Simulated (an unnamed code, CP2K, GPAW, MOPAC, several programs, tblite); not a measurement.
# What each method gives for BeGeP2 (ordering on wurtzite)

An ordered 4-atom cell of BeGeP2 on the wurtzite lattice (P3m1), relaxed with r2SCAN in the unnamed code, was computed with several methods. Space group P3m1 (No. 156), trigonal; a = 3.657 Å, c = 6.057 Å in the conventional setting, 17.53 Å³ an atom. Around Be lie 4 P at 2.16–2.25 Å; around Ge lie 4 P at 2.27–2.36 Å; around P lie 1 Be at 2.25 Å and 3 Ge at 2.36 Å; around P lie 3 Be at 2.16 Å and 1 Ge at 2.27 Å. No spin polarisation. The prototype was imposed, so other structures may be more stable.

```
Be Ge P
1.0
     3.65657    0.00000    0.00000
    -1.82828    3.16668    0.00000
     0.00000    0.00000    6.05694
Be Ge P
1 1 2
Direct
  0.33333 0.66667 0.97764
  0.66667 0.33333 0.52385
  0.33333 0.66667 0.34978
  0.66667 0.33333 0.89874
```

Gaps and times are for a single point on this cell; volume and bulk modulus come from each method's own relaxation or energy curve at fixed shape, which is too stiff where a cell has free coordinates or axes. Times are rough, from shared hosts (Arm Neoverse V1), and each method has its own mesh and cell size. A double dagger marks a value from a curve with shape and coordinates held. PM7 (MOPAC): levels, charges or heat of formation failed a check of plausibility, so no values are given. PM6 (MOPAC), PM7 (MOPAC), GFN1-xTB (tblite), GFN2-xTB (tblite) treat a cluster of cells at its zone centre, which samples few k points: where these miss a band edge, the gap comes out too large for that reason alone. Gaps from k meshes are read at a limited set of points (mesh, symmetry points, PBE's band edges), so each method's own least gap may be somewhat smaller. xTB and the PM methods were fitted mostly to molecules, and can miss a solid's gap by electronvolts. Minimal bases can be far off for gaps. GLLB-SC's gap includes the derivative discontinuity. d marks a direct gap, i an indirect one (no mark: not told apart), a dash a value that wasn't computed or didn't pass its checks.

| method | kind | gap (eV) | own volume (Å³/atom) | bulk modulus (GPa) | atoms computed | processor time |
| --- | --- | --- | --- | --- | --- | --- |
| light PBE (260 eV and a coarse mesh) | light plane-wave | 0.07 i | – | – | 4 | 1.8 s |
| GFN1-xTB (tblite) | tight binding | 1.60 | 17.80‡ | 98‡ | 72 | |
| PBE/SZV (CP2K) | small basis | 0.88 d | – | – | 4 | |
| PBE/single zeta (GPAW) | small basis | 0 | – | – | 4 | |
| GFN2-xTB (tblite) | tight binding | 1.51 | 18.61‡ | 70‡ | 72 | |
| PBE | semilocal | 0.05 i | 17.79 | 85‡ | 4 | 12 s |
| PBE/DZVP (CP2K) | small basis | 0.05 i | – | – | 4 | |
| PM6 (MOPAC) | semi-empirical | 4.99 | – | – | 72 | |
| GLLB-SC (GPAW) | model potential | 0.47 | – | – | 4 | |
| r2SCAN | semilocal | 0.26 i | 17.53 | 92‡ | 4 | 25 s |
| PM7 (MOPAC) | semi-empirical | – | – | – | 72 | |

Against r2SCAN (0.26 eV) and with closed or daggered gaps left aside, the nearest gap at the points sampled is that of light PBE (260 eV and a coarse mesh) (-0.19 eV) and the farthest that of PM6 (MOPAC) (+4.73 eV). r2SCAN is only a yardstick of convenience: semilocal gaps usually lie below measured ones, which GLLB-SC and hybrids aim to mend.

Volumes against r2SCAN's: PBE +1.5 %.

Spin-orbit coupling is left out.
